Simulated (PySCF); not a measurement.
# B2PH8N2Cl: NMR shifts and electronic excitations

Wanted: the NMR shifts and electronic excitations of B2PH8N2Cl (`P[B-]1(Cl)[NH2+][BH2-][NH2+]1`), by calculation.

The runs use PySCF 2.14.0, with density-fitted response routines of our own; the level of theory stands in each step. All values are computed, except where a source is named. Atoms count from 0, in the outputs and in this text.

## 1. Starting geometry

14 atoms, charge 0, multiplicity 1; geometry from: GFN2-xTB, normal-mode sample at 600 K. It lies 0.89 eV above the xTB minimum.

Bonds of the start (Å): P0–B1 2.00, B1–Cl2 1.93, B1–N3 1.59, N3–B4 1.59, B4–N5 1.57, N5–B1 1.63, P0–H6 1.53, P0–H7 1.51, N3–H8 1.04, N3–H9 1.00, B4–H10 1.19, B4–H11 1.26, N5–H12 1.03, N5–H13 1.06.

## 2. Chemical shifts: PBE0/pcSseg-1

The job: settings as JSON, then the geometry in Å.

```
{"job": {"kind": "nmr", "xc": "PBE0", "basis": "pcSseg-1"}, "charge": 0, "multiplicity": 1}
P      2.284009    -0.225764     0.603791
B      0.338410    -0.604725     0.374296
Cl    -0.078806    -2.375150     1.023471
N     -0.318123    -0.285002    -1.032954
B     -1.285600     0.799677    -0.384170
N     -0.686448     0.483975     1.031350
H      2.691655    -0.953842    -0.675446
H      2.158629     1.191487     0.085649
H      0.208608     0.014560    -1.878940
H     -0.809138    -1.121768    -1.269661
H     -2.467377     0.764138    -0.528422
H     -0.749804     1.856234    -0.801532
H     -0.265947     1.231411     1.607367
H     -1.470884     0.250023     1.709233
```

Level: GIAO PBE0/pcSseg-1 NMR shielding, non-relativistic, gas phase.

The log of the run:

```text
coarse grid: 12504 points
cycle   1  E = -965.0799976386  dE =  3.387e-01  |g| = 3.817e-01  |ddm| = 3.177e+00
cycle   2  E = -965.0939980053  dE = -1.400e-02  |g| = 3.655e-01  |ddm| = 9.918e-01
cycle   3  E = -965.1270476890  dE = -3.305e-02  |g| = 4.626e-02  |ddm| = 4.436e-01
cycle   4  E = -965.1274197162  dE = -3.720e-04  |g| = 2.279e-02  |ddm| = 5.905e-02
cycle   5  E = -965.1275368493  dE = -1.171e-04  |g| = 3.540e-03  |ddm| = 2.185e-02
cycle   6  E = -965.1275385654  dE = -1.716e-06  |g| = 1.800e-03  |ddm| = 5.156e-03
final grid: 111048 points
cycle   7  E = -965.1515799415  dE = -5.505e-05  |g| = 7.140e-03  |ddm| = 3.009e-02
cycle   8  E = -965.1515728289  dE =  7.113e-06  |g| = 9.111e-03  |ddm| = 1.498e-02
cycle   9  E = -965.1515908926  dE = -1.806e-05  |g| = 9.634e-04  |ddm| = 8.492e-03
cycle  10  E = -965.1515910714  dE = -1.788e-07  |g| = 2.407e-04  |ddm| = 1.333e-03
cycle  11  E = -965.1515910859  dE = -1.454e-08  |g| = 5.623e-05  |ddm| = 3.560e-04
cycle  12  E = -965.1515910867  dE = -7.374e-10  |g| = 2.210e-05  |ddm| = 7.753e-05
converged SCF energy = -965.1515910867

GIAO shielding tensors (ppm)
atom      isotropic    diamagn.    paramagn.     s11        s22        s33       span
  0 P      474.702     964.224    -489.522    454.293    475.158    494.655     40.363
  1 B       92.728     183.793     -91.064     87.600     88.990    101.596     13.997
  2 Cl     830.786    1147.972    -317.186    666.887    846.845    978.627    311.741
  3 N      204.407     320.440    -116.033    171.027    206.402    235.792     64.765
  4 B      117.349     189.828     -72.479    105.485    115.964    130.597     25.113
  5 N      210.459     317.924    -107.465    172.571    213.637    245.169     72.598
  6 H       27.424      26.861       0.563     23.933     25.824     32.514      8.582
  7 H       27.489      27.681      -0.192     23.466     26.252     32.749      9.283
  8 H       28.447      30.993      -2.546     23.755     24.601     36.986     13.231
  9 H       29.102      31.667      -2.564     23.490     27.753     36.064     12.573
 10 H       28.285      29.370      -1.085     25.202     27.523     32.131      6.929
 11 H       27.604      29.686      -2.081     24.527     26.630     31.656      7.129
 12 H       28.945      30.493      -1.548     22.951     26.208     37.676     14.724
 13 H       28.081      28.424      -0.343     23.106     24.415     36.723     13.617
```

Run time: 21 s. Hardware: 1 thread, shared host.

Shifts follow as δ = σ(reference) − σ, with reference shieldings (ppm) from runs at the same level and on the same kind of geometry: ¹H TMS 31.72, ¹⁵N NH3 267.7, ³¹P H3PO4 318.4, ¹¹B BF3·OEt2 100.1, ³⁵Cl HCl 950. The references are single molecules in the gas phase, so shifts against H2O, NH3 or PH3 are not on the usual liquid scales. Each atom is listed at this fixed geometry, with no averaging over motion; a spectrum would average atoms that exchange fast.

```tsv
atoms	environment	σ (ppm)	δ (ppm)
H6	hydrogen on a phosphorus bonded to B	27.42	4.29
H7	hydrogen on a phosphorus bonded to B	27.49	4.23
H11	hydrogen on a boron bonded to 2 N, in a 4-membered ring	27.60	4.11
H13	hydrogen on a donor nitrogen of a Lewis adduct	28.08	3.64
H10	hydrogen on a boron bonded to 2 N, in a 4-membered ring	28.29	3.43
H8	hydrogen on a donor nitrogen of a Lewis adduct	28.45	3.27
H12	hydrogen on a donor nitrogen of a Lewis adduct	28.95	2.77
H9	hydrogen on a donor nitrogen of a Lewis adduct	29.10	2.61
P0	phosphorus bonded to B, 2 H	474.7	-156.3
B1	boron bonded to Cl, 2 N, P, in a 4-membered ring	92.7	7.3
B4	boron bonded to 2 N, 2 H, in a 4-membered ring	117.3	-17.3
Cl2	chlorine bonded to B	831	119
N3	donor nitrogen of a Lewis adduct	204.4	63.3
N5	donor nitrogen of a Lewis adduct	210.5	57.3
```

Charges from the same density, by scheme (e):

```tsv
atoms	Mulliken	IAO	Hirshfeld	ESP fit
P0	-0.05	0.03	-0.04	-0.36
B1	0.28	0.08	0.11	0.27
Cl2	-0.32	-0.25	-0.20	-0.26
N3	-0.44	-0.42	-0.14	-0.45
B4	0.05	-0.10	0.03	0.20
N5	-0.49	-0.41	-0.13	-0.58
```

Mayer bond orders: P0–B1 1.04, B1–Cl2 1.02, B1–N3 0.73, N3–B4 0.72, B4–N5 0.74, N5–B1 0.67.

Ring of atoms B1, N3, B4, N5: NICS(0) -3.6, NICS(1) -0.6, NICS(1)zz 1.4 ppm.

## 3. Ultraviolet spectrum: CAM-B3LYP/def2-SVPD

Same as in step 2 but for these lines:

```diff
@@ -1,2 +1,2 @@
-{"job": {"kind": "nmr", "xc": "PBE0", "basis": "pcSseg-1"}, "charge": 0, "multiplicity": 1}
+{"job": {"kind": "uv", "xc": "CAM-B3LYP", "basis": "def2-SVPD", "nstates": 5, "ntriplets": 2}, "charge": 0, "multiplicity": 1}
 P      2.284009    -0.225764     0.603791
```

Level: TDDFT CAM-B3LYP/def2-SVPD, vertical, gas phase, core orbitals frozen in the response.

The log of the run:

```text
coarse grid: 12504 points
cycle   1  E = -965.1110481981  dE =  4.101e-01  |g| = 3.884e-01  |ddm| = 5.644e+00
cycle   2  E = -965.1447181404  dE = -3.367e-02  |g| = 2.917e-01  |ddm| = 1.618e+00
cycle   3  E = -965.1659550974  dE = -2.124e-02  |g| = 4.283e-02  |ddm| = 6.558e-01
cycle   4  E = -965.1664588342  dE = -5.037e-04  |g| = 1.793e-02  |ddm| = 1.764e-01
cycle   5  E = -965.1665546360  dE = -9.580e-05  |g| = 3.252e-03  |ddm| = 5.328e-02
cycle   6  E = -965.1665588233  dE = -4.187e-06  |g| = 9.212e-04  |ddm| = 1.091e-02
final grid: 111048 points
cycle   7  E = -965.2691351270  dE = -3.973e-05  |g| = 4.536e-03  |ddm| = 1.218e-01
cycle   8  E = -965.2691342716  dE =  8.554e-07  |g| = 5.152e-03  |ddm| = 1.534e-02
cycle   9  E = -965.2691396982  dE = -5.427e-06  |g| = 2.429e-04  |ddm| = 6.676e-03
cycle  10  E = -965.2691397135  dE = -1.538e-08  |g| = 1.759e-04  |ddm| = 1.324e-03
cycle  11  E = -965.2691397226  dE = -9.058e-09  |g| = 2.773e-05  |ddm| = 4.635e-04
cycle  12  E = -965.2691397229  dE = -2.606e-10  |g| = 1.066e-05  |ddm| = 9.264e-05
converged SCF energy = -965.2691397229

Static polarisability (au): isotropic 90.061, principal 79.456 94.746 95.980

Singlet excitations
state   eV       nm        f      main configurations
  1   5.7851    214.3   0.03552   H->L 0.79, H->L+2 0.14
  2   6.3877    194.1   0.01556   H->L+3 0.37, H->L+1 0.35, H->L+4 0.13
  3   6.8901    179.9   0.03802   H-1->L 0.79
  4   7.1623    173.1   0.01545   H->L+1 0.39, H->L+2 0.19, H->L+4 0.10
  5   7.2572    170.8   0.03287   H->L+2 0.32, H-2->L 0.21, H->L+3 0.12

Triplet excitations (Tamm-Dancoff, eV): 5.0334 5.4466
```

It took 30 s on 1 thread, shared host.

The orbitals next to the gap, with their largest atomic shares:

```tsv
orbital	eV	atoms
HOMO−3	-10.00	Cl2 80 %, B1 6 %
HOMO−2	-9.81	B4 31 %, H11 27 %, N5 9 %
HOMO−1	-9.40	Cl2 52 %, P0 22 %, B1 9 %
HOMO	-8.47	P0 64 %, B1 13 %, H6 6 %
LUMO	0.28	B1 22 %, B4 16 %, P0 12 %
LUMO+1	1.07	H8 14 %, H13 13 %, Cl2 11 %
LUMO+2	1.20	B4 28 %, P0 15 %, Cl2 8 %
```

With each of the 5 states as a Gaussian band of 0.4 eV half-width at 1/e, the curve within the window shown has maxima at 213 nm (ε 1,500), 175 nm (ε 3,000) L/(mol cm). Beyond the last state computed it falls off for lack of states. The curve at chosen wavelengths:

```json
{"nm": "164", "ε (L/mol/cm)": "1090"}
{"nm": "167", "ε (L/mol/cm)": "1800"}
{"nm": "170", "ε (L/mol/cm)": "2455"}
{"nm": "173", "ε (L/mol/cm)": "2864"}
{"nm": "176", "ε (L/mol/cm)": "2944"}
{"nm": "179", "ε (L/mol/cm)": "2737"}
{"nm": "182", "ε (L/mol/cm)": "2357"}
{"nm": "185", "ε (L/mol/cm)": "1933"}
{"nm": "188", "ε (L/mol/cm)": "1561"}
{"nm": "191", "ε (L/mol/cm)": "1290"}
{"nm": "194", "ε (L/mol/cm)": "1124"}
{"nm": "197", "ε (L/mol/cm)": "1058"}
{"nm": "200", "ε (L/mol/cm)": "1079"}
{"nm": "203", "ε (L/mol/cm)": "1174"}
{"nm": "206", "ε (L/mol/cm)": "1308"}
{"nm": "209", "ε (L/mol/cm)": "1436"}
{"nm": "212", "ε (L/mol/cm)": "1507"}
{"nm": "215", "ε (L/mol/cm)": "1491"}
{"nm": "218", "ε (L/mol/cm)": "1381"}
{"nm": "221", "ε (L/mol/cm)": "1198"}
{"nm": "224", "ε (L/mol/cm)": "975"}
{"nm": "227", "ε (L/mol/cm)": "747"}
{"nm": "230", "ε (L/mol/cm)": "541"}
{"nm": "233", "ε (L/mol/cm)": "372"}
{"nm": "236", "ε (L/mol/cm)": "244"}
{"nm": "239", "ε (L/mol/cm)": "153"}
```

Ground-state properties from the same run:

```tsv
property	computed
dipole moment (D)	2.23
polarisability (Å³)	13.35
HOMO–LUMO gap (eV)	8.75
−ε(HOMO) (eV)	8.47
```

## 4. Results

| quantity | value |
| --- | --- |
| ¹H shifts against TMS (PBE0/pcSseg-1) | 4.29, 4.23, 4.11, 3.64, 3.43, 3.27, 2.77, 2.61 ppm |
| ³¹P shifts against H3PO4 (PBE0/pcSseg-1) | -156.3 ppm |
| ¹¹B shifts against BF3·OEt2 (PBE0/pcSseg-1) | 7.3, -17.3 ppm |
| ³⁵Cl shifts against HCl (PBE0/pcSseg-1) | 119 ppm |
| ¹⁵N shifts against NH3 (PBE0/pcSseg-1) | 63.3, 57.3 ppm |
| lowest singlet (CAM-B3LYP/def2-SVPD) | 5.79 eV (214 nm), f = 0.036 |
| brightest single state of those computed | state 3, 6.89 eV, f = 0.038 |
| lowest triplet | 5.03 eV |

What this shows: Shifts at one fixed geometry are not the observed spectrum, which averages over the motion. At PBE0/pcSseg-1: Shielding is most anisotropic at Cl2 (span 312 ppm, paramagnetic term -317 ppm). The first singlet state (HOMO→LUMO 0.79, HOMO→LUMO+2 0.14) lies at 5.79 eV and is weak; of the 5 states computed, the strongest absorption comes from state 3 at 6.89 eV. The lowest triplet lies 0.75 eV below the lowest singlet (triplets in Tamm-Dancoff, singlets in full TDDFT).
